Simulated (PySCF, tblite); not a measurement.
# GeCl4: Lewis adducts, NMR shifts, part 2 of 3

tblite 0.8.0 and PySCF 2.14.0. Atoms count from 0. The steps go on from the part before.

### Step 15. Single point (GeCl₄F−): wB97X-D3(BJ)/ma-def2-SVP

Geometry: PBE0-D3(BJ)/ma-def2-SVP.

The job: settings as JSON, then the geometry in Å.

```
{"job": {"kind": "sp", "xc": "wB97X", "basis": "ma-def2-SVP", "d3": "d3bj", "grid": 2}, "charge": -1, "multiplicity": 1}
Cl    -0.992698    -1.736315    -1.194995
Ge    -0.368510     0.048026    -0.030988
Cl     1.760801    -0.781366     0.129248
Cl     0.396710     1.871171    -1.033696
Cl    -0.580640     0.060511     2.172380
F     -2.040606     0.692185    -0.185304
```

What it wrote:

```text
coarse grid: 37984 points
cycle   1  E = -4016.8879106677  dE = -4.606e-01  |g| = 8.603e-01  |ddm| = 2.757e+00
cycle   2  E = -4016.8815252892  dE =  6.385e-03  |g| = 1.005e+00  |ddm| = 1.884e+00
cycle   3  E = -4017.0396491443  dE = -1.581e-01  |g| = 7.774e-02  |ddm| = 9.120e-01
cycle   4  E = -4017.0409195613  dE = -1.270e-03  |g| = 3.199e-02  |ddm| = 1.138e-01
cycle   5  E = -4017.0411224240  dE = -2.029e-04  |g| = 8.215e-03  |ddm| = 4.008e-02
cycle   6  E = -4017.0411393124  dE = -1.689e-05  |g| = 1.592e-03  |ddm| = 1.895e-02
cycle   7  E = -4017.0411405817  dE = -1.269e-06  |g| = 5.144e-04  |ddm| = 7.082e-03
final grid: 71632 points
cycle   8  E = -4017.0412013689  dE = -1.122e-07  |g| = 3.864e-04  |ddm| = 1.962e-03
cycle   9  E = -4017.0412013811  dE = -1.218e-08  |g| = 3.795e-04  |ddm| = 8.589e-04
cycle  10  E = -4017.0412014086  dE = -2.757e-08  |g| = 5.732e-05  |ddm| = 3.404e-04
cycle  11  E = -4017.0412014094  dE = -7.831e-10  |g| = 1.651e-05  |ddm| = 1.022e-04
converged SCF energy = -4017.0412014094
```

Run time: 7.8 s. Hardware: 1 thread of Arm Neoverse V1, shared host; peak memory 0.66 GiB.

### Step 16. Single point (GeCl₄F−): wB97X-D3(BJ)/ma-def2-SVP in dichloromethane

Geometry: PBE0-D3(BJ)/ma-def2-SVP.

The job: settings as JSON, then the geometry in Å.

```
{"job": {"kind": "sp", "xc": "wB97X", "basis": "ma-def2-SVP", "d3": "d3bj", "grid": 2, "solvent": "dichloromethane"}, "charge": -1, "multiplicity": 1}
Cl    -0.992698    -1.736315    -1.194995
Ge    -0.368510     0.048026    -0.030988
Cl     1.760801    -0.781366     0.129248
Cl     0.396710     1.871171    -1.033696
Cl    -0.580640     0.060511     2.172380
F     -2.040606     0.692185    -0.185304
```

What it wrote:

```text
final grid: 71632 points
cycle   1  E = -4017.1083923598  dE = -3.752e-04  |g| = 1.528e-02  |ddm| = 1.461e-01
cycle   2  E = -4017.1084319433  dE = -3.958e-05  |g| = 1.244e-02  |ddm| = 3.983e-02
cycle   3  E = -4017.1084640916  dE = -3.215e-05  |g| = 2.627e-03  |ddm| = 1.353e-02
cycle   4  E = -4017.1084661743  dE = -2.083e-06  |g| = 1.011e-03  |ddm| = 5.342e-03
cycle   5  E = -4017.1084667172  dE = -5.429e-07  |g| = 4.116e-04  |ddm| = 3.420e-03
cycle   6  E = -4017.1084667620  dE = -4.477e-08  |g| = 9.996e-05  |ddm| = 6.460e-04
cycle   7  E = -4017.1084667685  dE = -6.555e-09  |g| = 2.870e-05  |ddm| = 3.412e-04
converged SCF energy = -4017.1084667685
```

Run time: 6.3 s. Hardware: 1 thread of Arm Neoverse V1, shared host; peak memory 0.68 GiB.

### Step 17. Optimising the geometry with GFN2-xTB

This step treats C2H3Cl4GeN, `CC#N.[Cl][Ge]([Cl])([Cl])[Cl]`.

The job: settings as JSON, then the geometry in Å.

```
{"job": {"kind": "relax", "xc": "GFN2-xTB", "basis": "xTB"}, "charge": 0, "multiplicity": 1}
Cl    -0.910700    -1.630900    -1.021300
Ge    -0.006900     0.010800    -0.029500
Cl     2.121200    -0.342000     0.122500
Cl    -0.358000     1.815000    -1.108700
Cl    -0.810500     0.158700     1.968200
N     -2.005800     0.153900    -0.077900
C     -3.147300     0.249900    -0.116300
C     -4.584100     0.364400    -0.145500
H     -4.998100    -0.354600    -0.889700
H     -5.034100     0.122100     0.840100
H     -4.895800     1.372300    -0.440400
```

What it wrote:

```text
step      E/eV     max force
  0    -788.15783    3.789
  1    -788.42392    5.961
  2    -788.61964    7.913
  3    -788.94383    0.990
  4    -789.02259    0.724
  5    -789.17014    1.227
  6    -789.22392    0.740
  7    -789.30879    0.729
  8    -789.38144    0.718
  9    -789.43226    0.789
 10    -789.46134    0.679
 11    -789.48775    0.548
 12    -789.51836    0.667
 13    -789.56095    0.800
 14    -789.61115    0.733
 15    -789.65439    0.597
 16    -789.67977    0.311
 17    -789.68695    0.113
 18    -789.68834    0.081
 19    -789.68918    0.061
 20    -789.68967    0.056
 21    -789.69002    0.045
 22    -789.69039    0.033
 23    -789.69075    0.033
 24    -789.69099    0.036
 25    -789.69112    0.029
 26    -789.69119    0.018
 27    -789.69125    0.020
 28    -789.69128    0.010
 29    -789.69128    0.006
```

Relaxation path:

| step | energy from step 0 (eV) | largest force (eV/Å) |
| --- | --- | --- |
| 0 | 0.0000 | 3.7890 |
| 1 | -0.2661 | 5.9605 |
| 2 | -0.4618 | 7.9126 |
| 3 | -0.7860 | 0.9897 |
| 4 | -0.8648 | 0.7238 |
| 5 | -1.0123 | 1.2275 |
| 6 | -1.0661 | 0.7395 |
| 7 | -1.1510 | 0.7292 |
| 8 | -1.2236 | 0.7176 |
| 9 | -1.2744 | 0.7887 |
| 10 | -1.3035 | 0.6794 |
| 11 | -1.3299 | 0.5484 |
| 12 | -1.3605 | 0.6669 |
| 13 | -1.4031 | 0.7996 |
| 14 | -1.4533 | 0.7332 |
| 15 | -1.4966 | 0.5966 |
| 16 | -1.5219 | 0.3113 |
| 17 | -1.5291 | 0.1131 |
| 18 | -1.5305 | 0.0814 |
| 19 | -1.5313 | 0.0608 |
| 20 | -1.5318 | 0.0557 |
| 21 | -1.5322 | 0.0451 |
| 22 | -1.5326 | 0.0326 |
| 23 | -1.5329 | 0.0333 |
| 24 | -1.5332 | 0.0361 |
| 25 | -1.5333 | 0.0292 |
| 26 | -1.5334 | 0.0180 |
| 27 | -1.5334 | 0.0200 |
| 28 | -1.5335 | 0.0100 |
| 29 | -1.5335 | 0.0060 |

Distances of close pairs at the start and the end, largest changes first:

| bond | before (Å) | after (Å) | change (Å) |
| --- | --- | --- | --- |
| Ge1–N5 | 2.005 | 2.910 | +0.906 |
| Ge1–Cl4 | 2.158 | 2.130 | -0.029 |
| C7–H8 | 1.115 | 1.089 | -0.025 |
| C7–H9 | 1.110 | 1.089 | -0.021 |
| Ge1–Cl2 | 2.162 | 2.147 | -0.015 |
| C6–C7 | 1.442 | 1.432 | -0.010 |
| Cl0–Ge1 | 2.120 | 2.130 | +0.010 |
| C7–H10 | 1.095 | 1.089 | -0.006 |

The final coordinates are the input of the step that follows.

### Step 18. Harmonic vibrations with GFN2-xTB

The job: settings as JSON, then the geometry in Å.

```
{"job": {"kind": "ir", "xc": "GFN2-xTB", "basis": "xTB"}, "charge": 0, "multiplicity": 1}
Cl    -0.353185    -1.762029    -1.003325
Ge     0.435097    -0.062833     0.010438
Cl     2.557655    -0.366115     0.129186
Cl     0.159166     1.742049    -1.078935
Cl    -0.255452     0.065251     2.020939
N     -2.440567     0.357501    -0.145242
C     -3.583315     0.370840    -0.154072
C     -5.014968     0.390011    -0.166931
H     -5.381787    -0.338025    -0.889553
H     -5.390433     0.138830     0.824318
H     -5.362238     1.384263    -0.445221
```

What it wrote:

```text
mode    cm-1     km/mol
  1     -18.4      0.14
  2     -10.6      3.68
  3      -5.6      3.41
  4      72.2      0.50
  5      73.5      0.43
  6      82.5      6.97
  7     120.1      1.82
  8     121.6      1.88
  9     135.4     13.59
 10     135.8     14.15
 11     142.7     16.63
 12     302.6      0.10
 13     333.0     58.14
 14     348.0     48.32
 15     350.5     47.17
 16     382.8      4.35
 17     383.0      4.05
 18     995.0     14.83
 19     995.1     14.77
 20    1003.9     12.39
 21    1364.7     33.25
 22    1416.1     12.32
 23    1416.2     12.97
 24    2421.8    322.12
 25    3020.2      1.73
 26    3020.8      1.62
 27    3022.0      0.56
ZPE 129.757  H(298)-E 168.008  G(298)-E 16.984 kJ/mol  S 506.54 J/(mol K)
```

Which atoms move in the most intense modes:

```csv
cm⁻¹,km/mol,atoms
143,16.6,"Cl4 22 %, Cl0 21 %, Cl3 21 %, Ge1 18 %"
333,58.1,"Cl2 47 %, Ge1 37 %"
348,48.3,"Ge1 40 %, Cl0 32 %, Cl4 27 %"
350,47.2,"Cl3 41 %, Ge1 40 %, Cl4 11 %"
995,14.8,"H9 38 %, H8 22 %, C7 19 %, C6 13 %"
995,14.8,"H10 36 %, H8 23 %, C7 19 %, C6 13 %"
1365,33.2,"H8 25 %, H9 25 %, H10 25 %, C7 25 %"
2422,322.1,"C6 60 %, N5 39 %"
```

### Step 19. Relaxing the molecule at PBE0-D3(BJ)/ma-def2-SVP

This step treats C2H3Cl4GeN, `CC#N.[Cl][Ge]([Cl])([Cl])[Cl]`.

The job, as its differences from that of step 18:

```diff
@@ -1,2 +1,2 @@
-{"job": {"kind": "ir", "xc": "GFN2-xTB", "basis": "xTB"}, "charge": 0, "multiplicity": 1}
+{"job": {"xc": "PBE0", "basis": "ma-def2-SVP", "d3": "d3bj", "grid": 1, "kind": "geom"}, "charge": 0, "multiplicity": 1}
 Cl    -0.353185    -1.762029    -1.003325
```

What it wrote:

```text
step   0  E = -4048.80160480  max force = 0.028529
step   1  E = -4048.80343723  max force = 0.002805
step   2  E = -4048.80362830  max force = 0.003872
step   3  E = -4048.80359516  max force = 0.002988
step   4  E = -4048.80369198  max force = 0.000533
step   5  E = -4048.80370562  max force = 0.001427
step   6  E = -4048.80371187  max force = 0.000769
step   7  E = -4048.80371764  max force = 0.000214
optimisation converged
```

Wall time 3.1 min (1 thread of Arm Neoverse V1, shared host); peak memory 0.93 GiB.

The steps of the relaxation:

```csv
step,energy from step 0 (eV),largest force component (eV/Å)
0,0.0000,1.4670
1,-0.0499,0.1442
2,-0.0551,0.1991
3,-0.0542,0.1536
4,-0.0568,0.0274
5,-0.0572,0.0734
6,-0.0573,0.0395
7,-0.0575,0.0110
```

Close pairs (by a distance rule), those that changed most:

```csv
bond,before (Å),after (Å),change (Å)
C6–C7,1.432,1.452,+0.020
N5–C6,1.143,1.156,+0.013
C7–H9,1.089,1.099,+0.010
C7–H10,1.089,1.099,+0.010
C7–H8,1.089,1.099,+0.010
Ge1–Cl2,2.147,2.145,-0.002
Ge1–Cl3,2.126,2.128,+0.002
Cl0–Ge1,2.130,2.129,-0.001
```

The end geometry stands in the next job.

```csv
at the end point,value
"rotational constants (GHz, main isotopes)","1.153, 0.418, 0.417"
dipole moment (D),5.39
```

### Step 20. Single point (C2H3Cl4GeN): wB97X-D3(BJ)/ma-def2-SVP

Geometry: PBE0-D3(BJ)/ma-def2-SVP.

The job: settings as JSON, then the geometry in Å.

```
{"job": {"kind": "sp", "xc": "wB97X", "basis": "ma-def2-SVP", "d3": "d3bj", "grid": 2}, "charge": 0, "multiplicity": 1}
Cl    -0.221045    -1.932014    -0.845579
Ge     0.624532    -0.260058     0.165735
Cl     2.738434    -0.598405     0.303519
Cl     0.363301     1.545568    -0.929684
Cl    -0.107904    -0.117121     2.160077
N     -2.582637     0.298295    -0.092881
C     -3.723773     0.440528    -0.210470
C     -5.157984     0.613843    -0.353841
H     -5.548841    -0.080834    -1.110908
H     -5.658673     0.412649     0.603951
H     -5.387193     1.643046    -0.664598
```

What it wrote:

```text
coarse grid: 55576 points
cycle   1  E = -4049.6739775098  dE =  1.648e-01  |g| = 8.410e-01  |ddm| = 4.010e+00
cycle   2  E = -4049.6537634095  dE =  2.021e-02  |g| = 1.018e+00  |ddm| = 2.344e+00
cycle   3  E = -4049.8495843584  dE = -1.958e-01  |g| = 1.075e-01  |ddm| = 1.176e+00
cycle   4  E = -4049.8517446019  dE = -2.160e-03  |g| = 6.580e-02  |ddm| = 1.835e-01
cycle   5  E = -4049.8526379665  dE = -8.934e-04  |g| = 9.291e-03  |ddm| = 8.366e-02
cycle   6  E = -4049.8526649809  dE = -2.701e-05  |g| = 2.550e-03  |ddm| = 2.465e-02
cycle   7  E = -4049.8526676010  dE = -2.620e-06  |g| = 3.904e-04  |ddm| = 8.671e-03
final grid: 109552 points
cycle   8  E = -4049.8526255015  dE = -1.051e-07  |g| = 2.110e-04  |ddm| = 2.064e-03
cycle   9  E = -4049.8526255105  dE = -8.927e-09  |g| = 2.203e-04  |ddm| = 5.372e-04
cycle  10  E = -4049.8526255196  dE = -9.163e-09  |g| = 5.193e-05  |ddm| = 2.444e-04
converged SCF energy = -4049.8526255196
```

Run time: 16 s. Hardware: 1 thread of Arm Neoverse V1, shared host; peak memory 0.95 GiB.

### Step 21. Single point (C2H3N): wB97X-D3(BJ)/ma-def2-SVP

Geometry: PBE0-D3(BJ)/ma-def2-SVP.

The job: settings as JSON, then the geometry in Å.

```
{"job": {"kind": "sp", "xc": "wB97X", "basis": "ma-def2-SVP", "d3": "d3bj", "grid": 2}, "charge": 0, "multiplicity": 1}
N      2.122944    -0.006810     0.000419
C      0.966063    -0.003210    -0.003808
C     -0.486742     0.001443    -0.008996
H     -0.865804    -0.730909    -0.735805
H     -0.870440    -0.258861     0.987635
H     -0.861891     0.997675    -0.282927
```

What it wrote:

```text
coarse grid: 5096 points
cycle   1  E = -132.6363618960  dE =  2.561e-01  |g| = 4.794e-01  |ddm| = 2.738e+00
cycle   2  E = -132.5808275968  dE =  5.553e-02  |g| = 7.512e-01  |ddm| = 1.111e+00
cycle   3  E = -132.6998259208  dE = -1.190e-01  |g| = 3.244e-02  |ddm| = 5.550e-01
cycle   4  E = -132.7001605144  dE = -3.346e-04  |g| = 7.739e-03  |ddm| = 8.288e-02
cycle   5  E = -132.7001797700  dE = -1.926e-05  |g| = 2.841e-03  |ddm| = 1.848e-02
cycle   6  E = -132.7001825083  dE = -2.738e-06  |g| = 6.965e-04  |ddm| = 6.636e-03
final grid: 49528 points
cycle   7  E = -132.7109690500  dE = -4.640e-06  |g| = 1.093e-03  |ddm| = 1.231e-02
cycle   8  E = -132.7109692053  dE = -1.552e-07  |g| = 8.906e-04  |ddm| = 2.792e-03
cycle   9  E = -132.7109693694  dE = -1.642e-07  |g| = 2.909e-04  |ddm| = 9.131e-04
cycle  10  E = -132.7109693869  dE = -1.749e-08  |g| = 9.878e-05  |ddm| = 2.831e-04
cycle  11  E = -132.7109693893  dE = -2.345e-09  |g| = 9.404e-06  |ddm| = 1.569e-04
converged SCF energy = -132.7109693893
```

Run time: 0.88 s. Hardware: 1 thread of Arm Neoverse V1, shared host.

### Step 22. Single point (C₂H₃Cl₄GeN): wB97X-D3(BJ)/ma-def2-SVP in dichloromethane

Geometry: PBE0-D3(BJ)/ma-def2-SVP.

The job: settings as JSON, then the geometry in Å.

```
{"job": {"kind": "sp", "xc": "wB97X", "basis": "ma-def2-SVP", "d3": "d3bj", "grid": 2, "solvent": "dichloromethane"}, "charge": 0, "multiplicity": 1}
Cl    -0.221045    -1.932014    -0.845579
Ge     0.624532    -0.260058     0.165735
Cl     2.738434    -0.598405     0.303519
Cl     0.363301     1.545568    -0.929684
Cl    -0.107904    -0.117121     2.160077
N     -2.582637     0.298295    -0.092881
C     -3.723773     0.440528    -0.210470
C     -5.157984     0.613843    -0.353841
H     -5.548841    -0.080834    -1.110908
H     -5.658673     0.412649     0.603951
H     -5.387193     1.643046    -0.664598
```

What it wrote:

```text
final grid: 109552 points
cycle   1  E = -4049.8606750422  dE = -6.694e-04  |g| = 3.990e-02  |ddm| = 1.245e-01
cycle   2  E = -4049.8604843064  dE =  1.907e-04  |g| = 5.077e-02  |ddm| = 8.913e-02
cycle   3  E = -4049.8610281237  dE = -5.438e-04  |g| = 3.921e-03  |ddm| = 4.046e-02
cycle   4  E = -4049.8610345760  dE = -6.452e-06  |g| = 9.812e-04  |ddm| = 1.324e-02
cycle   5  E = -4049.8610348903  dE = -3.142e-07  |g| = 3.285e-04  |ddm| = 2.699e-03
cycle   6  E = -4049.8610349081  dE = -1.785e-08  |g| = 6.605e-05  |ddm| = 4.570e-04
cycle   7  E = -4049.8610349096  dE = -1.453e-09  |g| = 1.329e-05  |ddm| = 1.715e-04
converged SCF energy = -4049.8610349096
```

Wall time 13 s (1 thread of Arm Neoverse V1, shared host); peak memory 1.1 GiB.

### Step 23. Single point (C₂H₃N): wB97X-D3(BJ)/ma-def2-SVP in dichloromethane

Geometry: PBE0-D3(BJ)/ma-def2-SVP.

The job: settings as JSON, then the geometry in Å.

```
{"job": {"kind": "sp", "xc": "wB97X", "basis": "ma-def2-SVP", "d3": "d3bj", "grid": 2, "solvent": "dichloromethane"}, "charge": 0, "multiplicity": 1}
N      2.122944    -0.006810     0.000419
C      0.966063    -0.003210    -0.003808
C     -0.486742     0.001443    -0.008996
H     -0.865804    -0.730909    -0.735805
H     -0.870440    -0.258861     0.987635
H     -0.861891     0.997675    -0.282927
```

What it wrote:

```text
final grid: 49528 points
cycle   1  E = -132.7198419410  dE = -1.069e-03  |g| = 5.220e-02  |ddm| = 1.508e-01
cycle   2  E = -132.7195465041  dE =  2.954e-04  |g| = 6.512e-02  |ddm| = 8.973e-02
cycle   3  E = -132.7204460155  dE = -8.995e-04  |g| = 5.156e-03  |ddm| = 4.913e-02
cycle   4  E = -132.7204582484  dE = -1.223e-05  |g| = 5.737e-04  |ddm| = 1.678e-02
cycle   5  E = -132.7204584259  dE = -1.775e-07  |g| = 1.440e-04  |ddm| = 1.636e-03
cycle   6  E = -132.7204584343  dE = -8.430e-09  |g| = 1.934e-05  |ddm| = 3.480e-04
converged SCF energy = -132.7204584343
```

Run time: 0.91 s. Hardware: 1 thread of Arm Neoverse V1, shared host.

### Step 24. Geometry optimisation with GFN2-xTB

This step treats C₂H₆Cl₄GeS, `CSC.[Cl][Ge]([Cl])([Cl])[Cl]`.

The job: settings as JSON, then the geometry in Å.

```
{"job": {"kind": "relax", "xc": "GFN2-xTB", "basis": "xTB"}, "charge": 0, "multiplicity": 1}
Cl    -0.910700    -1.630900    -1.021300
Ge    -0.006900     0.010800    -0.029500
Cl     2.121200    -0.342000     0.122500
Cl    -0.358000     1.815000    -1.108700
Cl    -0.810500     0.158700     1.968200
S     -2.361600     0.181200    -0.089100
C     -3.562000     0.133100     1.243700
C     -3.442700     0.425400    -1.482800
H     -2.994500    -0.013400     2.189900
H     -4.263500    -0.723100     1.140900
H     -4.141400     1.061200     1.312600
H     -4.029100     1.349400    -1.403300
H     -2.835600     0.470100    -2.370000
H     -4.144800    -0.429300    -1.606000
```

What it wrote:

```text
step      E/eV     max force
  0    -837.93634    5.449
  1    -838.65167    2.772
  2    -839.27719    1.333
  3    -839.51503    1.195
  4    -839.82238    1.093
  5    -839.99650    0.898
  6    -840.14641    0.885
  7    -840.26846    0.781
  8    -840.34911    0.756
  9    -840.39770    0.761
 10    -840.42959    0.612
 11    -840.46577    0.543
 12    -840.51748    0.807
 13    -840.57235    0.980
 14    -840.61878    0.826
 15    -840.65305    0.493
 16    -840.68099    0.435
 17    -840.70073    0.259
 18    -840.71025    0.236
 19    -840.71736    0.206
 20    -840.72587    0.213
 21    -840.73410    0.261
 22    -840.74151    0.327
 23    -840.74847    0.269
 24    -840.75490    0.180
 25    -840.75992    0.154
 26    -840.76381    0.185
 27    -840.76770    0.231
 28    -840.77249    0.244
 29    -840.77727    0.188
 30    -840.78044    0.120
 31    -840.78219    0.091
 32    -840.78350    0.094
 33    -840.78508    0.105
 34    -840.78676    0.107
 35    -840.78795    0.082
 36    -840.78861    0.065
 37    -840.78916    0.066
 38    -840.78999    0.073
 39    -840.79116    0.091
 40    -840.79243    0.116
 41    -840.79354    0.099
 42    -840.79459    0.093
 43    -840.79578    0.101
 44    -840.79725    0.116
 45    -840.79893    0.124
 46    -840.80066    0.121
 47    -840.80235    0.119
 48    -840.80424    0.129
 49    -840.80656    0.181
 50    -840.80904    0.201
 51    -840.81104    0.134
 52    -840.81214    0.080
 53    -840.81262    0.058
 54    -840.81298    0.089
 55    -840.81347    0.115
 56    -840.81415    0.093
 57    -840.81562    0.066
 58    -840.81628    0.056
 59    -840.81672    0.035
 60    -840.81692    0.043
 61    -840.81709    0.052
 62    -840.81722    0.040
 63    -840.81733    0.026
 64    -840.81742    0.030
 65    -840.81752    0.041
 66    -840.81770    0.048
 67    -840.81793    0.043
 68    -840.81818    0.047
 69    -840.81844    0.051
 70    -840.81884    0.085
 71    -840.81966    0.130
 72    -840.82150    0.180
 73    -840.82437    0.257
 74    -840.82812    0.199
 75    -840.82593    0.462
 76    -840.83285    0.381
 77    -840.83877    0.171
 78    -840.84246    0.180
 79    -840.84511    0.273
 80    -840.84944    0.197
 81    -840.85299    0.176
 82    -840.85448    0.127
 83    -840.85649    0.122
 84    -840.85794    0.141
 85    -840.85973    0.076
 86    -840.86070    0.107
 87    -840.86230    0.108
 88    -840.86386    0.081
 89    -840.86547    0.083
 90    -840.86548    0.115
 91    -840.86632    0.041
 92    -840.86655    0.036
 93    -840.86685    0.034
 94    -840.86695    0.018
 95    -840.86706    0.018
 96    -840.86712    0.018
 97    -840.86719    0.018
 98    -840.86726    0.018
 99    -840.86733    0.027
100    -840.86742    0.024
101    -840.86754    0.024
102    -840.86765    0.024
103    -840.86775    0.020
104    -840.86784    0.022
105    -840.86795    0.027
106    -840.86815    0.035
107    -840.86849    0.043
108    -840.86908    0.050
109    -840.86988    0.063
110    -840.87070    0.073
111    -840.87134    0.069
112    -840.87175    0.050
113    -840.87209    0.037
114    -840.87236    0.027
115    -840.87253    0.027
116    -840.87266    0.027
117    -840.87277    0.022
118    -840.87291    0.027
119    -840.87309    0.032
120    -840.87328    0.033
121    -840.87342    0.029
122    -840.87351    0.021
123    -840.87356    0.019
124    -840.87362    0.020
125    -840.87367    0.017
126    -840.87373    0.017
127    -840.87378    0.017
128    -840.87384    0.016
129    -840.87389    0.020
130    -840.87395    0.020
131    -840.87400    0.020
132    -840.87406    0.021
133    -840.87412    0.021
134    -840.87421    0.029
135    -840.87434    0.039
136    -840.87458    0.050
137    -840.87495    0.058
138    -840.87535    0.050
139    -840.87567    0.035
140    -840.87583    0.020
141    -840.87590    0.019
142    -840.87594    0.013
143    -840.87596    0.009
```

Along the way: (not every step is listed)

```
step  energy from step 0 (eV)  largest force (eV/Å)
   0                   0.0000                5.4489
   1                  -0.7153                2.7722
   2                  -1.3409                1.3326
   3                  -1.5787                1.1954
   4                  -1.8860                1.0932
   5                  -2.0602                0.8979
   6                  -2.2101                0.8852
   7                  -2.3321                0.7807
   8                  -2.4128                0.7558
  21                  -2.7978                0.2608
  34                  -2.8504                0.1071
  47                  -2.8660                0.1191
  60                  -2.8806                0.0432
  73                  -2.8880                0.2572
  86                  -2.9244                0.1071
  99                  -2.9310                0.0273
 112                  -2.9354                0.0502
 125                  -2.9373                0.0168
 138                  -2.9390                0.0495
 139                  -2.9393                0.0354
 140                  -2.9395                0.0202
 141                  -2.9396                0.0189
 142                  -2.9396                0.0127
 143                  -2.9396                0.0088
```

Close pairs (by a distance rule), those that changed most:

```csv
bond,before (Å),after (Å),change (Å)
Ge1–S5,2.362,3.735,+1.373
Ge1–Cl4,2.158,2.124,-0.034
S5–C7,1.781,1.815,+0.034
C6–H8,1.113,1.085,-0.028
Ge1–Cl2,2.162,2.136,-0.027
C7–H13,1.113,1.086,-0.027
C6–H9,1.112,1.087,-0.025
S5–C6,1.794,1.814,+0.019
```

The final coordinates are the input of the step that follows.

(Part 2 of 3 ends here.)
